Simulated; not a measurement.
# LiTlS2 (I-III-VI2 ordering on zincblende lattice): maximally localised Wannier functions

Aim: build maximally localised Wannier functions for LiTlS2 (I-III-VI2 ordering on zincblende lattice) from several sets of trial orbitals, and check spreads and centres, and how well the models interpolate the bands. The runs, in order: PBE, anion s p, 6×6×6; PBE, anion s p, 4×4×4; PBE, anion p, 6×6×6; PBE, cation s and anion p, disentangled, 6×6×6; r2SCAN, anion s p, 6×6×6; r2SCAN, anion p, 6×6×6; r2SCAN, cation s and anion p, disentangled, 6×6×6 (level, trial orbitals, Wannier mesh).

Computed with an electronic-structure code (plane waves, PAW, unless a step's input says otherwise).

4 further runs of the same task are left out: 4 that didn't finish.

**1. The starting structure**

The structure is trigonal, space group R3m (No. 160). The conventional cell has a = 4.062 Å, b = 4.062 Å, c = 20.060 Å, α = 90.00°, β = 90.00°, γ = 120.00°. Li (site symmetry 3m) is surrounded by 4 S at 2.40 to 2.55 Å. Tl (site symmetry 3m) has 4 S at 2.41 to 2.63 Å as nearest neighbours. Around S (site symmetry 3m) lie 3 Li at 2.40 Å and 1 Tl at 2.41 Å. S (site symmetry 3m) has 1 Li at 2.55 Å and 3 Tl at 2.63 Å as nearest neighbours.

As a file:

```
CELL_PARAMETERS angstrom
2.03077 1.17246 6.68655
-2.03077 1.17246 6.68655
0.00000 -2.34493 6.68655
ATOMIC_POSITIONS crystal
Li 0.00941 0.00941 0.00941
Tl 0.48937 0.48937 0.48937
S 0.36906 0.36906 0.36906
S 0.88216 0.88216 0.88216
```

Cell and atoms come from an earlier r2SCAN relaxation. No run includes spin-orbit coupling, which matters for Tl.

**2. PBE, anion s p, 6×6×6**

The input, input.yaml:

```yaml
crystal:
  lattice:
    - [2.0307680622, 1.1724644873, 6.6865485513]
    - [-2.0307680622, 1.1724644873, 6.6865485513]
    - [0.0, -2.3449289747, 6.6865485513]
  atoms:
    - { symbol: Li, position: [1.0094139875, 0.0094139875, 0.0094139875] }
    - { symbol: Tl, position: [0.4893731901, 0.4893731901, 0.4893731901] }
    - { symbol: S, position: [0.3690577387, 0.3690577387, 0.3690577387] }
    - { symbol: S, position: [0.8821550837, 0.8821550837, 0.8821550837] }
kpoints:
  mp_grid: { grid: [6, 6, 6] }
  band_path:
    path:
      - [[0.0, 0.0, 0.0], [-0.5, -0.5, -0.5], [-0.5, -0.1871643193818, -0.8128356806182]]
      - [[-0.1871643193818, 0.1871643193818, -0.5], [2.929098689873e-16, 2.929098689873e-16, -0.5], [0.0, 0.0, 0.0], [2.995893769549e-16, 0.3435821596909, -0.3435821596909]]
      - [[-0.3435821596909, 2.360057988218e-16, -0.6564178403091], [-0.5, 1.124876841893e-16, -0.5], [0.0, 0.0, 0.0]]
    npoints: 10
hamiltonian:
  xc: pbe
scf:
  occupations: { method: fermi_dirac, width: 0.02 }
  n_extra_bands: 6
output:
  forces: false
  stress: false
  eigenvalues: true
  wannier:
    kmesh: [6, 6, 6]
    projections: [{ species: S, l: s, shell: 3 }, { species: S, l: p, shell: 3 }]
    minimise: true
    write_hr: true
    conv_tol: 1.0e-08
    max_iter: 3000
```

The run is started by

```
$ dft run input.yaml --threads 4 --pin off --max-ram 3686MiB --backend cpu --events-out ev --progress --plain --runs-dir out
```

Log:

```text
Warning: RAYON_NUM_THREADS=4 ignored (pool sized by the plan → 4); use --threads N
basis.fft_grid_basis auto: the FFT boxes are laid along the combinations [[1, 0, -1], [0, 1, -1], [0, 0, 1]] of the cell's own vectors, 4.062, 4.062 and 7.086 Å long. The dense box has 30×30×48 points. Along the cell's own vectors, as sized, it would have 48×48×48, 2.56 times as many. Of the 6 symmetry operations that the crystal satisfies within crystal.symmetry.tolerance (time reversal apart; of a slab, those that keep its plane) the dense box along the cell's own vectors carries 6, and the one as laid loses 4 of those. basis.fft_grid_basis: typed keeps the cell's own vectors: state it where this run's energies or levels are differenced outside the engine with another run's, or held beside a run that keeps those vectors.
scf.n_extra_bands = 6 over 14 filled bands (N_el = 28.0): the run solves 20 bands
Engine: dft, aarch64-unknown-linux-gnu
Pseudopotentials: kind: paw
Pseudopotential: Li, paw, valence charge 3, recommended cutoff 420 eV (normal), Li.paw
Pseudopotential: Tl, paw, valence charge 13, recommended cutoff 420 eV (normal), Tl.paw
Pseudopotential: S, paw, valence charge 6, recommended cutoff 420 eV (normal), S.paw
Functional definition: PBE
  parameter kappa = 0.804
  parameter beta = 0.06672455060314922
  exchange = pbe_x(kappa = kappa, mu = beta*pi^2/3)
  correlation = pbe_c(beta = beta)
Crystal: 4 atoms, lattice volume = 95.524 Å³
Basis set: ecut = 420 eV, 1865 PW (Γ), FFT grids on a1−a3, a2−a3, a3
Bands: 20, of which v1, the nominal top of the filled ones, is band 14 counted from 1 (13 counted from 0)
Symmetry: 6 space group operations
Space group: R3m (ITA 160), of the structure as read, at distance tolerance 4.6e-5 Å
k-points: 32 of 216 (time reversal used)
Non-local potential: Li, projectors of the file, l = 0: 3, l = 1: 2, l = 2: 1
Non-local potential: Tl, projectors of the file, l = 0: 2, l = 1: 2, l = 2: 2, l = 3: 1
Non-local potential: S, projectors of the file, l = 0: 2, l = 1: 2, l = 2: 2
PAW form: soft (Blöchl's): semilocal exchange-correlation on the pseudo side does not see the compensation charge
PAW one-centre angular grid: Li, 110 points (default); XC on 64 Gauss nodes
PAW one-centre angular grid: Tl, 590 points (default); XC on 64 Gauss nodes
PAW one-centre angular grid: S, 110 points (default); XC on 64 Gauss nodes
Initial density: superposition of atomic densities (neutral atoms: chi_scale 0, normalization atom), corrected by the library's trained network
Initial wavefunctions: pseudopotential atomic-orbital guess
Functional: x = pbe(κ = 0.804, μ = 0.2195149727645171), c = pbe(β = 0.06672455060314922)
SCF iter   1: F=—  HF=-13455.256491 eV  |F-HF|=—  |Δ(HF+E_count)|=         —  Δρ=2.18e-3  dr2=7.67e-3  ethr=1.77e-3  ⟨swp⟩=6.3  Hψ=3773  notcnv=0
preconditioner: auto → Resta (q_TF=auto, 2.224 Å⁻¹)  ε∞=3.4  [insulator: Δε(μ)=0.213 eV  Ē_g=12.566 eV  σ=0.020 eV  W_gap=0.99  n_scr=22 (ndim 8)  ℏωp=19.4 eV  f_vac=0.024  D(μ)=0.01/eV (n_scr^D=0)  ε∞_Penn≈3.4]
SCF iter   2: F=—  HF=-13455.254738 eV  |F-HF|=—  |Δ(HF+E_count)|=   1.75e-3  Δρ=1.20e-3  dr2=1.96e-3  ethr=2.74e-5  ⟨swp⟩=2.0  Hψ=1086  notcnv=0  defer=43
SCF iter   3: F=—  HF=-13455.254339 eV  |F-HF|=—  |Δ(HF+E_count)|=   3.99e-4  Δρ=3.04e-4  dr2=2.87e-4  ethr=6.99e-6  ⟨swp⟩=2.0  Hψ=1086  notcnv=0  defer=43
SCF iter   4: F=—  HF=-13455.254300 eV  |F-HF|=—  |Δ(HF+E_count)|=   3.93e-5  Δρ=1.09e-4  dr2=1.97e-5  ethr=1.03e-6  ⟨swp⟩=2.1  Hψ=711  notcnv=0  defer=43
SCF iter   5: F=—  HF=-13455.254305 eV  |F-HF|=—  |Δ(HF+E_count)|=   5.69e-6  Δρ=3.69e-5  dr2=2.61e-6  ethr=7.05e-8  ⟨swp⟩=2.0  Hψ=781  notcnv=0  defer=43
SCF iter   6: F=—  HF=-13455.254307 eV  |F-HF|=—  |Δ(HF+E_count)|=   1.39e-6  Δρ=1.28e-5  dr2=3.40e-7  ethr=9.33e-9  ⟨swp⟩=2.6  Hψ=929  notcnv=0  defer=43
SCF iter   7: F=-13455.254307 eV  HF=-13455.254307 eV  |F-HF|=3.36e-8  |Δ(HF+E_count)|=   9.82e-8  Δρ=4.08e-6  dr2=1.78e-8  ethr=3.57e-10  ⟨swp⟩=7.7  Hψ=2237  notcnv=0
SCF 1 converged in 7 iterations: F = -13455.254307 eV  dr2 = 1.78e-8
NSCF: frozen V_eff on 73 k-points
NSCF: frozen V_eff on 34 k-points
the Wannier pass solved 34 of the 216 points of its mesh, and has the states at the others by symmetry: states obtained by the crystal's operations at points that were solved too leave a residual of 2.09e-13 eV (read by the count's bands and the next), within 5.56e-6 eV
SCF converged after 7 iterations
Free energy (F): -13455.254307 eV
Harris-Foulkes:  -13455.254307 eV  (|F-HF|=3.36e-8)
Internal energy: -13455.254181 eV  (E = F + TS)
E sigma→0 (E₀):  -13455.254244 eV
Entropy (-TS):   -0.000126 eV (-0.031 meV/atom)
Fermi energy:    4.283214 eV
--- Per-component energies (eV) ---
  E_band       = -153.370821
  E_kinetic    = 572.200357
  E_local      = -1697.973348  (includes V_loc(G=0)·N_el)
  E_nonlocal   = 341.970411
  E_hartree    = 631.370331
  E_xc         = -433.078491
  E_vxc        = -327.793779  (∫ρ·V_xc dr)
  E_paw        = -11391.789891  (= ΣΔE_a)
  E_vpaw       = -304.513792  (= ΣTr[D̂ρ^β])
  E_aug_tail   = 0.000054  (compensation charges beyond the density's cutoff)
  E_ewald      = -1477.953604
  E_smearing   = -0.000126  (= −TS)
  E_closure    = 0.000000  (closes the sum)
  Σ components = -13455.254307   (vs F -13455.254307, Δ=0.00e0)
--- Band table (eV; the first three rows and the last of 32) ---
  k-point 0: bands = ["-39.7394", "-8.6407", "-7.8641", "-6.8668", "-6.8668", "-6.6573", "-6.6573", "-5.8260", "-1.1835", "2.9696", "2.9696", "3.6114", "4.2113", "4.2113", "4.3326", "9.0442", "9.7984", "9.7984", "10.8926", "12.0642"]
  k-point 1: bands = ["-39.7393", "-8.5914", "-7.8388", "-6.8380", "-6.7590", "-6.6538", "-6.6503", "-5.7728", "-1.1317", "1.8873", "2.7584", "3.3832", "3.5830", "4.0257", "5.4629", "8.7037", "10.0214", "10.1700", "10.9811", "11.9055"]
  k-point 2: bands = ["-39.7390", "-8.5244", "-7.7827", "-6.7994", "-6.7301", "-6.6146", "-6.3145", "-5.6989", "-1.3556", "1.1427", "2.3651", "2.6666", "2.7850", "3.7092", "6.3236", "8.2832", "10.3519", "10.7511", "10.9259", "12.2927"]
  k-point 31: bands = ["-39.7394", "-8.6099", "-7.8456", "-6.8670", "-6.8670", "-6.6571", "-6.6571", "-5.9989", "-0.5840", "2.1963", "3.0380", "3.0380", "4.0820", "4.0820", "5.4180", "9.0930", "10.1137", "10.1137", "10.6262", "12.1286"]
Wannier search: line search 1 of at most 3000: gauge-dependent spread (as the search counts it) 2.2415112 Å², largest recent change 6.6e-1 Å² and fall left 1.1e-2 Å² against conv_tol 1.0e-8 Å², 0 stops escaped
```

It took 7.7 s on 4 threads of Arm Neoverse N1, shared host; peak memory 0.4 GiB.

wannier.win, as written (k points left out):

```
! dft wannier90 interface
! projections by site (counted from 0) and shell: 2 3S, 3 3S, 2 3P, 3 3P
! states of the run's bands (counted from 1): 2-3, 9-14
! their least projectability: 0.4187
num_bands = 8
num_wann  = 8
num_iter  = 2000
conv_tol = 1e-8
conv_window = 5
guiding_centres = true
ws_search_size = 3 2 2
write_hr = true

begin unit_cell_cart
Ang
  2.0307680621657647  1.172464487336432  6.686548551302922
  -2.0307680621657647  1.172464487336432  6.686548551302922
  0.0  -2.344928974722865  6.6865485512941545
end unit_cell_cart

begin atoms_frac
Li  1.0094139875  0.0094139875  0.0094139875
Tl  0.4893731901  0.4893731901  0.4893731901
S  0.3690577387  0.3690577387  0.3690577387
S  0.8821550837  0.8821550837  0.8821550837
end atoms_frac

mp_grid = 6 6 6
```

wannier.win names the bands that the functions span: 2-3, 9-14 (counted from 1; 14 are filled).

The head of wannier.spreads.toml:

```toml
omega_i_ang2 = 17.089452280664204
omega_d_ang2 = 0.0179197568080281
omega_od_ang2 = 1.093459385795652
omega_total_ang2 = 18.200831423267886
least_projectability = 0.4187315406361187
b_vectors_match_mmn = true
n_iter = 46
converged = true
rejected_fitted_steps = 1
```

The functions (centres in Å, on-site energies from the top of the filled bands):

```csv
n,x,y,z,spread (Å²),on-site (eV),nearest atoms,distance (Å)
1,-0.009,0.006,8.750,1.513,-10.935,Tl2,1.07
2,0.502,0.290,17.281,2.333,-5.319,S4,0.71
3,-0.012,0.007,7.979,3.302,-4.154,S3,0.58
4,0.036,0.038,7.478,1.931,-1.020,S3,0.09
5,-0.014,-0.052,7.478,1.931,-1.020,S3,0.09
6,0.000,0.000,17.946,2.524,-5.409,S4,0.25
7,-0.502,0.290,17.281,2.333,-5.319,S4,0.71
8,0.000,-0.580,17.281,2.333,-5.319,S4,0.71
```

The largest hoppings ⟨m, 0|H|n, R⟩, one of each Hermitian pair (signs follow the phases of the functions):

```csv
m,n,R,distance (Å),t (eV)
1,3,0 0 0,0.77,2.823
6,7,0 0 0,0.88,2.679
6,8,0 0 0,0.88,2.679
2,6,0 0 0,0.88,-2.679
2,8,0 0 0,1.00,2.223
7,8,0 0 0,1.00,-2.223
2,7,0 0 0,1.00,2.223
7,3,0 1 0,3.16,0.844
```

Interpolated bands at the corners of the path, eV from the top of the filled bands:

```csv
point,e1,e2,e3,e4,e5,e6,e7,e8
Γ,-12.85,-12.08,-5.39,-1.24,-1.24,-0.60,0.00,0.00
T,-12.82,-12.06,-4.80,-2.01,-1.17,-1.17,-0.13,-0.13
H_2,-12.70,-11.95,-6.06,-3.27,-2.42,-1.98,-1.32,-0.99
H_0,-12.70,-11.95,-6.06,-3.27,-2.42,-1.98,-1.32,-0.99
L,-12.72,-11.96,-5.94,-2.82,-2.20,-2.03,-1.77,-0.64
Γ,-12.85,-12.08,-5.39,-1.24,-1.24,-0.60,0.00,0.00
S_0,-12.70,-11.95,-6.06,-3.29,-2.44,-1.94,-1.39,-0.99
S_2,-12.70,-11.95,-6.06,-3.29,-2.44,-1.94,-1.39,-0.99
F,-12.72,-11.96,-6.15,-3.02,-2.15,-1.69,-1.05,-0.41
Γ,-12.85,-12.08,-5.39,-1.24,-1.24,-0.60,0.00,0.00
```

Along the path each interpolated band stays within 0.00, 0.00, 0.01, 0.06, 0.01, 0.02, 0.06, 0.01 eV of the nearest computed level, from the lowest band up.

**3. PBE, anion s p, 4×4×4**

Changes to input.yaml since step 2:

```diff
@@ -28,3 +28,3 @@
   wannier:
-    kmesh: [6, 6, 6]
+    kmesh: [4, 4, 4]
     projections: [{ species: S, l: s, shell: 3 }, { species: S, l: p, shell: 3 }]
```

The run is started by

```
$ dft run input.yaml --threads 4 --pin off --max-ram 3686MiB --backend cpu --events-out ev --progress --plain --runs-dir out
```

Log (excerpt; [...] marks lines left out):

```text
Warning: RAYON_NUM_THREADS=4 ignored (pool sized by the plan → 4); use --threads N
[...]
scf.n_extra_bands = 6 over 14 filled bands (N_el = 28.0): the run solves 20 bands
[...]
Pseudopotentials: kind: paw
Pseudopotential: Li, paw, valence charge 3, recommended cutoff 420 eV (normal), Li.paw
Pseudopotential: Tl, paw, valence charge 13, recommended cutoff 420 eV (normal), Tl.paw
Pseudopotential: S, paw, valence charge 6, recommended cutoff 420 eV (normal), S.paw
Functional definition: PBE
[...]
Crystal: 4 atoms, lattice volume = 95.524 Å³
[...]
  k-point 0: bands = ["-39.7394", "-8.6407", "-7.8641", "-6.8668", "-6.8668", "-6.6573", "-6.6573", "-5.8260", "-1.1835", "2.9696", "2.9696", "3.6114", "4.2113", "4.2113", "4.3326", "9.0442", "9.7984", "9.7984", "10.8926", "12.0642"]
[...]
Wannier search: line search 1 of at most 3000: gauge-dependent spread (as the search counts it) 2.2067909 Å², largest recent change 5.3e-1 Å² and fall left 2.1e-2 Å² against conv_tol 1.0e-8 Å², 0 stops escaped
WARN: <dir> 18 periodic images of 14 elements of H(R) lie 4.88e-4 to 1.95e-3 Å beyond their element's nearest image, near the 9.77e-4 Å window within which an element is shared among its images; whether they share it moves the interpolated H(k) by 4.4e-3 eV (Frobenius norm, root mean [...]
```

Run time: 6.1 s. Hardware: 4 threads of Arm Neoverse N1, shared host; peak memory 0.36 GiB.

wannier.win names the bands that the functions span: 2-3, 9-14 (counted from 1; 14 are filled).

The head of wannier.spreads.toml:

```toml
omega_i_ang2 = 15.990816987740033
omega_d_ang2 = 0.01924880821728347
omega_od_ang2 = 1.1187315477017332
omega_total_ang2 = 17.12879734365905
least_projectability = 0.4187315406591621
b_vectors_match_mmn = true
n_iter = 49
converged = true
rejected_fitted_steps = 1
```

The functions (centres in Å, on-site energies from the top of the filled bands):

```csv
n,x,y,z,spread (Å²),on-site (eV),nearest atoms,distance (Å)
1,-0.009,0.005,8.747,1.484,-10.912,Tl2,1.07
2,-0.508,0.294,17.284,2.135,-5.369,S4,0.72
3,-0.010,0.006,7.972,3.181,-4.173,S3,0.57
4,0.036,0.038,7.477,1.825,-1.016,S3,0.09
5,-0.015,-0.049,7.477,1.825,-1.016,S3,0.09
6,0.000,0.000,17.946,2.409,-5.256,S4,0.25
7,0.508,0.294,17.284,2.135,-5.369,S4,0.72
8,0.000,-0.587,17.284,2.135,-5.369,S4,0.72
```

Along the path each interpolated band stays within 0.01, 0.00, 0.05, 0.15, 0.04, 0.06, 0.07, 0.04 eV of the nearest computed level, from the lowest band up.

[end of part 1 of 3]
